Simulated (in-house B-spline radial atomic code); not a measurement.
**Lv⁸¹⁺: excited configurations**

How much energy does it take to promote electrons of Lv⁸¹⁺ to other shells? Each configuration is solved by itself and compared with the reference.

Method: Dirac-Hartree-Fock, average of configuration, Fermi nucleus, basis-set limit. Code: in-house B-spline radial atomic code version 1.

## 1. What is computed

* element: livermorium (Z = 116)
* charge: +81
* electrons: 35
* configuration: [Ar] 3d10 4s2 4p5
* Hamiltonian: Dirac-Coulomb
* nucleus: Fermi, rms radius 6.123 fm

The outer shells:

[Ar] 3d10 4s2 4p5
```
[Ar] core
3d [↑↓][↑↓][↑↓][↑↓][↑↓]
4s [↑↓]
4p [↑↓][↑↓][↑ ]
```

The boxes draw the filling by Hund's rule, which heavy ions in jj coupling don't follow; these runs average over all states of the configuration.

The configuration is taken from the isoelectronic series, and need not be the lowest at this charge.

Settings, as recorded:

```ini
Z = 116
electrons = 35.0
configuration = [Ar] 3d10 4s2 4p5
hamiltonian = dirac
method = hf
spin_polarised = False
nucleus = fermi
rms_radius = 6.122588435307758
mass_number = 293
atomic_mass = 293.204583
speed_of_light = 137.035999084
```

The reference is known from an earlier run: -45608.670045 hartree in all. Up to eight levels, counted from the top:

| orbital | occupation | energy (eV) | <r> (bohr) |
| --- | --- | --- | --- |
| 3s1/2 | 2 | -17629.6 | 0.09866 |
| 3p1/2 | 2 | -17132.9 | 0.09077 |
| 3p3/2 | 4 | -13745.6 | 0.1143 |
| 3d3/2 | 4 | -12985.6 | 0.09715 |
| 3d5/2 | 6 | -12428.2 | 0.1034 |
| 4s1/2 | 2 | -8472.41 | 0.1994 |
| 4p1/2 | 1.66667 | -8230.55 | 0.1933 |
| 4p3/2 | 3.33333 | -7048.48 | 0.2269 |

## 2. Configuration [Ar] 3d9 4s2 4p6

Changes to the settings of step 1:

```diff
@@ -2,3 +2,3 @@
 electrons = 35.0
-configuration = [Ar] 3d10 4s2 4p5
+configuration = [Ar] 3d9 4s2 4p6
 hamiltonian = dirac
```

Results of the run (chosen fields of its result record, rounded):

```text
status: converged
iterations: 8
energy [hartree]: {"total": -45418.5486837, "kinetic": 70732.1803155, "nuclear": -121913.411977, "coulomb": 6238.80923112, "exact_exchange": -476.12625373}
breit [hartree]: {"gaunt": 95.22534, "retardation": -9.054631, "frequency_dependence": -2.971123}
qed [hartree]: {"uehling": -40.70921, "wichmann_kroll": 2.614408}
recoil [hartree]: 0.04189238
orbitals [hartree, bohr; first row names the columns]:
  - ["name", "occ", "eps", "<r>"]
  - ["1s1/2", 2.0, -8016.4828, 0.0091517]
  - ["2s1/2", 2.0, -1841.1052, 0.037417]
  - ["2p1/2", 2.0, -1803.3271, 0.028651]
  - ["2p3/2", 4.0, -1312.1974, 0.042686]
  - ["3s1/2", 2.0, -650.93875, 0.098479]
  - ["3p1/2", 2.0, -632.83229, 0.09052]
  - ["3p3/2", 4.0, -507.75426, 0.11386]
  - ["3d3/2", 3.6, -480.53938, 0.096823]
  - ["3d5/2", 5.4, -459.90653, 0.10301]
  - ["4s1/2", 2.0, -312.85415, 0.19884]
  - ["4p1/2", 2.0, -303.80026, 0.19271]
  - ["4p3/2", 4.0, -259.9852, 0.22631]
sum_r [bohr^k]: {"-1": 1052.277, "1": 3.747772, "2": 0.6308708}
energy_minus_base [hartree]: 190.121362
```

Wall time 0.37 s (1 thread, shared host).

energy_minus_base is the energy less that of the reference run.

## 3. [Ar] 3d10 4s2 4p4 4f1

Changes to the settings of step 2:

```diff
@@ -2,3 +2,3 @@
 electrons = 35.0
-configuration = [Ar] 3d9 4s2 4p6
+configuration = [Ar] 3d10 4s2 4p4 4f1
 hamiltonian = dirac
```

Main fields:

```text
status: converged
iterations: 8
energy [hartree]: {"total": -45560.2179286, "kinetic": 70729.4526271, "nuclear": -122158.492117, "coulomb": 6348.49469235, "exact_exchange": -479.673130811}
breit [hartree]: {"gaunt": 95.04136, "retardation": -9.02826, "frequency_dependence": -2.918733}
qed [hartree]: {"uehling": -40.63283, "wichmann_kroll": 2.608477}
recoil [hartree]: 0.04198539
orbitals [hartree, bohr; first row names the columns]:
  - ["name", "occ", "eps", "<r>"]
  - ["1s1/2", 2.0, -8013.5461, 0.0091508]
  - ["2s1/2", 2.0, -1836.8936, 0.037415]
  - ["2p1/2", 2.0, -1799.2846, 0.02865]
  - ["2p3/2", 4.0, -1307.9171, 0.042697]
  - ["3s1/2", 2.0, -647.59677, 0.098652]
  - ["3p1/2", 2.0, -629.35937, 0.090761]
  - ["3p3/2", 4.0, -504.83397, 0.11427]
  - ["3d3/2", 4.0, -477.00065, 0.097131]
  - ["3d5/2", 6.0, -456.49438, 0.10338]
  - ["4s1/2", 2.0, -310.8568, 0.19945]
  - ["4p1/2", 1.3333, -302.22246, 0.19335]
  - ["4p3/2", 2.6667, -258.87337, 0.22702]
  - ["4f5/2", 0.42857, -226.43548, 0.196]
  - ["4f7/2", 0.57143, -224.0225, 0.19963]
sum_r [bohr^k]: {"-1": 1054.388, "1": 3.626049, "2": 0.5840665}
energy_minus_base [hartree]: 48.4521167
```

Wall time 0.55 s (1 thread, shared host).

## 4. Run with [Ar] 3d10 4s2 4p4 6d1

Changes to the settings of step 3:

```diff
@@ -2,3 +2,3 @@
 electrons = 35.0
-configuration = [Ar] 3d10 4s2 4p4 4f1
+configuration = [Ar] 3d10 4s2 4p4 6d1
 hamiltonian = dirac
```

Main fields:

```text
status: converged
iterations: 8
energy [hartree]: {"total": -45437.3826813, "kinetic": 70612.4458448, "nuclear": -121821.889596, "coulomb": 6249.69277742, "exact_exchange": -477.631707085}
breit [hartree]: {"gaunt": 94.99294, "retardation": -9.012322, "frequency_dependence": -2.921118}
qed [hartree]: {"uehling": -40.63727, "wichmann_kroll": 2.608757}
recoil [hartree]: 0.0420346
orbitals [hartree, bohr; first row names the columns]:
  - ["name", "occ", "eps", "<r>"]
  - ["1s1/2", 2.0, -8016.4839, 0.0091509]
  - ["2s1/2", 2.0, -1839.9338, 0.037416]
  - ["2p1/2", 2.0, -1802.294, 0.028651]
  - ["2p3/2", 4.0, -1310.9776, 0.042699]
  - ["3s1/2", 2.0, -650.63524, 0.098617]
  - ["3p1/2", 2.0, -632.40835, 0.09073]
  - ["3p3/2", 4.0, -507.76723, 0.11418]
  - ["3d3/2", 4.0, -479.99768, 0.097056]
  - ["3d5/2", 6.0, -459.47117, 0.10328]
  - ["4s1/2", 2.0, -313.09655, 0.19899]
  - ["4p1/2", 1.3333, -304.49886, 0.19286]
  - ["4p3/2", 2.6667, -260.86159, 0.22631]
  - ["6d3/2", 0.4, -103.37975, 0.5583]
  - ["6d5/2", 0.6, -101.3989, 0.57004]
sum_r [bohr^k]: {"-1": 1051.487, "1": 3.988536, "2": 0.8990526}
energy_minus_base [hartree]: 171.287364
```

It took 0.47 s on 1 thread, shared host.

## 5. Run with [Ar] 3d10 4s2 4p4 8s1

Changes to the settings of step 4:

```diff
@@ -2,3 +2,3 @@
 electrons = 35.0
-configuration = [Ar] 3d10 4s2 4p4 6d1
+configuration = [Ar] 3d10 4s2 4p4 8s1
 hamiltonian = dirac
```

Main fields:

```text
status: converged
iterations: 8
energy [hartree]: {"total": -45398.3754877, "kinetic": 70587.3847887, "nuclear": -121726.509088, "coulomb": 6218.21654433, "exact_exchange": -477.467732809}
breit [hartree]: {"gaunt": 94.96861, "retardation": -9.004764, "frequency_dependence": -2.919892}
qed [hartree]: {"uehling": -40.66195, "wichmann_kroll": 2.610169}
recoil [hartree]: 0.04203885
orbitals [hartree, bohr; first row names the columns]:
  - ["name", "occ", "eps", "<r>"]
  - ["1s1/2", 2.0, -8017.4664, 0.0091509]
  - ["2s1/2", 2.0, -1840.9568, 0.037415]
  - ["2p1/2", 2.0, -1803.3054, 0.028651]
  - ["2p3/2", 4.0, -1311.9855, 0.042697]
  - ["3s1/2", 2.0, -651.56682, 0.098605]
  - ["3p1/2", 2.0, -633.34222, 0.090719]
  - ["3p3/2", 4.0, -508.66686, 0.11416]
  - ["3d3/2", 4.0, -480.92144, 0.09704]
  - ["3d5/2", 6.0, -460.38543, 0.10327]
  - ["4s1/2", 2.0, -313.90256, 0.19893]
  - ["4p1/2", 1.3333, -305.30169, 0.1928]
  - ["4p3/2", 2.6667, -261.63241, 0.22622]
  - ["8s1/2", 1.0, -63.182986, 0.97285]
sum_r [bohr^k]: {"-1": 1050.665, "1": 4.395282, "2": 1.59363}
energy_minus_base [hartree]: 210.294558
```

Run time: 0.46 s. Hardware: 1 thread, shared host.

## 6. Run with [Ar] 3d9 4s2 4p5 6s1

Changes to the settings of step 5:

```diff
@@ -2,3 +2,3 @@
 electrons = 35.0
-configuration = [Ar] 3d10 4s2 4p4 8s1
+configuration = [Ar] 3d9 4s2 4p5 6s1
 hamiltonian = dirac
```

Main fields:

```text
status: converged
iterations: 8
energy [hartree]: {"total": -45264.0373036, "kinetic": 70549.8780187, "nuclear": -121487.272241, "coulomb": 6142.38945713, "exact_exchange": -469.032538719}
breit [hartree]: {"gaunt": 94.77961, "retardation": -8.990648, "frequency_dependence": -2.941419}
qed [hartree]: {"uehling": -40.74599, "wichmann_kroll": 2.615799}
recoil [hartree]: 0.0420341
orbitals [hartree, bohr; first row names the columns]:
  - ["name", "occ", "eps", "<r>"]
  - ["1s1/2", 2.0, -8020.2465, 0.0091514]
  - ["2s1/2", 2.0, -1844.3565, 0.037411]
  - ["2p1/2", 2.0, -1806.6364, 0.028648]
  - ["2p3/2", 4.0, -1315.3257, 0.042679]
  - ["3s1/2", 2.0, -653.58237, 0.098427]
  - ["3p1/2", 2.0, -635.47744, 0.090535]
  - ["3p3/2", 4.0, -510.23946, 0.11389]
  - ["3d3/2", 3.6, -483.18608, 0.09673]
  - ["3d5/2", 5.4, -462.51047, 0.10291]
  - ["4s1/2", 2.0, -314.48457, 0.1984]
  - ["4p1/2", 1.6667, -305.69204, 0.19222]
  - ["4p3/2", 3.3333, -261.68712, 0.22558]
  - ["6s1/2", 1.0, -120.04866, 0.51232]
sum_r [bohr^k]: {"-1": 1048.605, "1": 4.039983, "2": 0.8695149}
energy_minus_base [hartree]: 344.632742
```

Wall time 0.46 s (1 thread, shared host).

## 7. The excitation energies

| net move | configuration | energy above the reference (eV) | largest <r> (bohr) |
| --- | --- | --- | --- |
| 4p → 4f | [Ar] 3d10 4s2 4p4 4f1 | 1318.45 | 0.227 |
| 4p → 6d | [Ar] 3d10 4s2 4p4 6d1 | 4660.97 | 0.570 |
| 3d → 4p | [Ar] 3d9 4s2 4p6 | 5173.47 | 0.226 |
| 4p → 8s | [Ar] 3d10 4s2 4p4 8s1 | 5722.41 | 0.973 |
| 3d → 6s | [Ar] 3d9 4s2 4p5 6s1 | 9377.93 | 0.512 |

Quantum defects of the promoted electron, δ = n − ζ/√(−2ε) with ζ = 82 and ε its orbital energy in hartree:

| promotion | δ |
| --- | --- |
| 4p → 6d | 0.264 |
| 4p → 8s | 0.705 |
| 3d → 6s | 0.708 |

The energies run from 1318.45 eV (4p → 4f) to 9377.93 eV (3d → 6s). 1 of them lies more than 2 % above the ionisation threshold that Koopmans' theorem gives (7048.48 eV), where such states can decay by emitting an electron. Of those tabulated, the defect is largest for 6s (0.71) and least for 6d (0.26); at this charge much of the defect is relativistic. These are averages over configurations, without correlation, not spectroscopic levels.
